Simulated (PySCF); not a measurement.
# C6N6Ta (-3): ligand-field states, part 2 of 2

PySCF 2.14.0. Atoms count from 0. Earlier steps stand in the parts before.

## Step 6: Ligand-field states: state-averaged CASSCF (axial bond length × 1.1) in water

The job: settings as JSON, then the geometry in Å.

```
{"job": {"kind": "lf", "basis": {"metal": "x2c-TZVPall", "ligand": "x2c-SVPall"}, "nevpt": true, "solvent": "water", "reuse": true}, "charge": -3, "metal": "Ta", "open_shell": "d2"}
Ta     0.000000     0.000000     0.000000
C      0.000000     0.000000     2.332000
N      0.000000     0.000000     3.497000
C      0.000000     0.000000    -2.332000
N      0.000000     0.000000    -3.497000
C      2.120000     0.000000     0.000000
N      3.285000     0.000000     0.000000
C     -2.120000     0.000000     0.000000
N     -3.285000     0.000000     0.000000
C      0.000000     2.120000     0.000000
N      0.000000     3.285000     0.000000
C     -0.000000    -2.120000     0.000000
N     -0.000000    -3.285000     0.000000
```

Level: state-averaged CASSCF of the metal d shell, SC-NEVPT2 on the averaged canonical orbitals, state-interaction spin-orbit coupling.

What it wrote:

```text
basis functions 249, electrons 154, active (2e, 5o)
start from the orbitals of the previous structure
stage 1: DIIS on the effective Fock matrix, level shift 0.30
cycle   1  E = -16151.7889178122  dE = -1.615e+04  max|g| = 7.542e+01
cycle   2  E = -16153.7715025485  dE = -1.983e+00  max|g| = 4.499e-01
cycle   3  E = -16154.8365581585  dE = -1.065e+00  max|g| = 2.536e-01
cycle   4  E = -16155.0255616888  dE = -1.890e-01  max|g| = 1.125e-01
cycle   5  E = -16155.0651916671  dE = -3.963e-02  max|g| = 7.625e-02
cycle   6  E = -16155.1716670713  dE = -1.065e-01  max|g| = 1.624e-01
cycle   7  E = -16155.2190987269  dE = -4.743e-02  max|g| = 2.855e-01
cycle   8  E = -16155.2180405893  dE =  1.058e-03  max|g| = 3.625e-01
cycle   9  E = -16155.2138936674  dE =  4.147e-03  max|g| = 3.999e-01
cycle  10  E = -16155.2271097319  dE = -1.322e-02  max|g| = 4.109e-01
...
cycle 100  E = -16155.8752143526  dE = -1.953e-08  max|g| = 2.616e-05
cycle 101  E = -16155.8752143840  dE = -3.140e-08  max|g| = 3.815e-05
cycle 102  E = -16155.8752144291  dE = -4.514e-08  max|g| = 3.752e-05
cycle 103  E = -16155.8752144836  dE = -5.444e-08  max|g| = 3.499e-05
cycle 104  E = -16155.8752145439  dE = -6.035e-08  max|g| = 3.617e-05
cycle 106  E = -16155.8752145757  dE = -3.176e-08  max|g| = 3.332e-05
cycle 107  E = -16155.8752146406  dE = -6.491e-08  max|g| = 4.236e-05
cycle 108  E = -16155.8752146535  dE = -1.291e-08  max|g| = 1.887e-05
cycle 109  E = -16155.8752146629  dE = -9.422e-09  max|g| = 2.544e-05
cycle 110  E = -16155.8752146737  dE = -1.075e-08  max|g| = 1.644e-05
cycle 111  E = -16155.8752146769  dE = -3.227e-09  max|g| = 8.573e-06
converged average energy = -16155.8752146769

 mult deg   label        CASSCF/cm-1   NEVPT2/cm-1
   3   2   3Eg                 1.2           1.2
   3   1   3A2g              775.5         762.7
   1   2   1Eg              5975.4        4431.3
   1   1   1A1g             6038.3        4583.5
   1   1   1B2g             6689.9        5159.7
   1   1   1B1g             7784.6        6155.3
   1   1   1A1g            15890.0       11194.4
   3   1   3T1g            45101.6       38812.9
   3   2   3Eg             44745.6       38884.4
   1   1   1T2g            45219.1       38958.3
   1   1   1T2g            45230.7       38961.5
   1   1   1T1g            44369.4       39645.2
   3   1   3T2g            42055.6       43061.5
   1   1   1T2g            47720.3       45888.2
   3   2   3Eg             47616.0       47425.5
   1   2   1Eg             52255.1       51126.4
   1   1   1A1g           120831.1       65132.6
   3   1   3B1g            86654.7       84498.7
   1   1   1B1g            87506.1       84744.8
   1   1   1A1g           100636.0       97543.8

spin-orbit levels / cm-1
      0.00  x1  3Eg 0.98
      5.63  x1  3Eg 0.97
    243.59  x1  3Eg 0.68 3A2g 0.29 1Eg 0.04
    245.19  x1  3Eg 0.68 3A2g 0.29 1Eg 0.04
    366.95  x1  3Eg 0.49 3A2g 0.47 1A1g 0.04
   1652.54  x1  3Eg 1.00
   2089.53  x1  3A2g 0.69 3Eg 0.30
   2090.28  x1  3A2g 0.69 3Eg 0.31
   2311.39  x1  3A2g 0.49 3Eg 0.47 1A1g 0.04
   5534.24  x1  1Eg 0.96
   5536.79  x1  1Eg 0.96
   5734.38  x1  1A1g 0.96
   6173.94  x1  1B2g 0.97
   7170.66  x1  1B1g 0.98
  12455.28  x1  1A1g 0.96
  39050.63  x1  3Eg 1.00
  39052.86  x1  3Eg 1.00
  39097.04  x1  3Eg 0.55 1T2g 0.45
  39098.48  x1  3Eg 0.55 1T2g 0.44
  39173.89  x1  3T1g 0.69 1T2g 0.18 3Eg 0.12
  39174.48  x1  3T1g 0.69 1T2g 0.19 3Eg 0.12
  39183.01  x1  3T1g 0.69 3Eg 0.30
  39671.14  x1  3Eg 0.52 1T1g 0.47
  41062.52  x1  3Eg 0.68 3T1g 0.30
  41112.73  x1  1T2g 0.36 3Eg 0.32 3T1g 0.30
  41114.21  x1  1T2g 0.36 3Eg 0.32 3T1g 0.30
  41461.34  x1  1T1g 0.52 3Eg 0.47
  44035.69  x1  3T2g 0.97
  44035.75  x1  3T2g 0.97
  44038.70  x1  3T2g 0.96
```

It took 2.4 min on 1 thread of Arm Neoverse V2, shared host; peak memory 0.84 GiB.

Warnings kept with the result: an active orbital is not mainly the metal shell.

An active orbital is only 0 % metal, under the run's own bar for a metal shell, so levels, ζ, ground spin and magnetism of this run may not be those of the metal's shell and are not read here.

## Step 7: Ligand-field states: state-averaged CASSCF (axial bond length × 1.2) in water

Settings changed since step 6:

```diff
@@ -2,6 +2,6 @@
 Ta     0.000000     0.000000     0.000000
-C      0.000000     0.000000     2.332000
-N      0.000000     0.000000     3.497000
-C      0.000000     0.000000    -2.332000
-N      0.000000     0.000000    -3.497000
+C      0.000000     0.000000     2.544000
+N      0.000000     0.000000     3.709000
+C      0.000000     0.000000    -2.544000
+N      0.000000     0.000000    -3.709000
 C      2.120000     0.000000     0.000000
```

Level: state-averaged CASSCF of the metal d shell, SC-NEVPT2 on the averaged canonical orbitals, state-interaction spin-orbit coupling.

What it wrote:

```text
basis functions 249, electrons 154, active (2e, 5o)
start from the orbitals of the previous structure
stage 1: DIIS on the effective Fock matrix, level shift 0.30
cycle   1  E = -16150.6193761219  dE = -1.615e+04  max|g| = 7.392e+01
cycle   2  E = -16154.6836927812  dE = -4.064e+00  max|g| = 4.204e-01
cycle   3  E = -16154.8963927236  dE = -2.127e-01  max|g| = 1.315e-01
cycle   4  E = -16154.9636906289  dE = -6.730e-02  max|g| = 1.429e-01
cycle   5  E = -16155.0100454567  dE = -4.635e-02  max|g| = 7.933e-02
cycle   6  E = -16155.0519992612  dE = -4.195e-02  max|g| = 9.599e-02
cycle   7  E = -16155.0570920096  dE = -5.093e-03  max|g| = 1.835e-01
cycle   8  E = -16155.0152146615  dE =  4.188e-02  max|g| = 2.736e-01
cycle   9  E = -16154.9691610353  dE =  4.605e-02  max|g| = 4.152e-01
cycle  10  E = -16154.9587136552  dE =  1.045e-02  max|g| = 4.672e-01
...
cycle 100  E = -16155.8811321963  dE = -3.432e-06  max|g| = 3.563e-04
cycle 101  E = -16155.8811364359  dE = -4.240e-06  max|g| = 3.643e-04
cycle 102  E = -16155.8811412914  dE = -4.856e-06  max|g| = 3.375e-04
cycle 103  E = -16155.8811453607  dE = -4.069e-06  max|g| = 2.864e-04
cycle 104  E = -16155.8811474261  dE = -2.065e-06  max|g| = 1.808e-04
cycle 105  E = -16155.8811480405  dE = -6.145e-07  max|g| = 1.015e-04
cycle 106  E = -16155.8811482064  dE = -1.658e-07  max|g| = 5.387e-05
cycle 107  E = -16155.8811482672  dE = -6.082e-08  max|g| = 3.967e-05
cycle 108  E = -16155.8811482939  dE = -2.673e-08  max|g| = 2.326e-05
cycle 109  E = -16155.8811483040  dE = -1.006e-08  max|g| = 1.487e-05
cycle 110  E = -16155.8811483068  dE = -2.805e-09  max|g| = 8.299e-06
converged average energy = -16155.8811483068

 mult deg   label        CASSCF/cm-1   NEVPT2/cm-1
   3   2   3Eg                 0.0           0.0
   3   1   3A2g              948.3         827.3
   1   2   1Eg              6340.3        4832.6
   1   1   1A1g             6067.6        4856.1
   1   1   1B2g             7073.2        5615.0
   1   1   1B1g             8385.7        6600.1
   1   1   1A1g            16360.6       12250.8
   3   1   3B2g            29127.9       31040.0
   1   1   1B2g            33652.3       34390.3
   3   2   3Eg             34783.4       35009.5
   3   1   3A2g            50197.9       39698.7
   1   2   1Eg             41087.6       40066.8
   1   1   1A2g            51630.1       40075.0
   3   2   3Eg             46471.6       40334.5
   1   2   1Eg             55020.8       41584.3
   1   1   1A1g           120004.2       48044.4
   3   1   3B1g            76603.5       72936.9
   1   1   1B1g            79739.9       74286.7
   1   1   1A1g            77601.8       75323.3

spin-orbit levels / cm-1
      0.00  x1  3Eg 0.97
     21.19  x1  3Eg 0.97
    272.42  x1  3Eg 0.68 3A2g 0.28 1Eg 0.03
    272.45  x1  3Eg 0.68 3A2g 0.28 1Eg 0.03
    387.70  x1  3Eg 0.48 3A2g 0.47 1A1g 0.04
   1793.83  x1  3Eg 1.00
   2274.54  x1  3A2g 0.70 3Eg 0.30
   2274.55  x1  3A2g 0.70 3Eg 0.30
   2542.10  x1  3A2g 0.49 3Eg 0.47 1A1g 0.03
   6018.00  x1  1Eg 0.96
   6018.04  x1  1Eg 0.96
   6123.96  x1  1A1g 0.96
   6697.10  x1  1B2g 0.97
   7691.80  x1  1B1g 0.97
  13577.11  x1  1A1g 0.96
  32072.18  x1  3B2g 0.96 3Eg 0.03
  32099.86  x2  3B2g 0.97
  35115.28  x1  1B2g 0.81 3Eg 0.19
  35326.90  x1  3Eg 1.00
  35357.32  x1  3Eg 0.98
  36064.78  x1  3Eg 0.95
  36064.83  x1  3Eg 0.95
  37108.10  x1  3Eg 0.96 3B2g 0.03
  37403.66  x1  3Eg 0.81 1B2g 0.19
  40209.59  x1  3A2g 0.78 3Eg 0.22
  40248.73  x1  3A2g 0.73 3Eg 0.26
  40248.75  x1  3A2g 0.73 3Eg 0.26
  40492.19  x1  1A2g 0.72 3Eg 0.28
  40517.08  x1  3Eg 1.00
  40522.06  x1  3Eg 1.00
```

It took 2.4 min on 1 thread of Arm Neoverse V2, shared host; peak memory 0.84 GiB.

Warnings kept with the result: an active orbital is not mainly the metal shell.

An active orbital is only 0 % metal, under the run's own bar for a metal shell, so levels, ζ, ground spin and magnetism of this run may not be those of the metal's shell and are not read here.

## Step 8: What came out

This closing draws on all 2 parts.

| quantity | value |
| --- | --- |
| ligand-field states | no level gives a usable value |
| runs | 1 failed, 0 ended on unsound input |

What this shows: Steps 2, 3, 4, 6, 7 are set aside: its active space failed the test for the metal's shell.
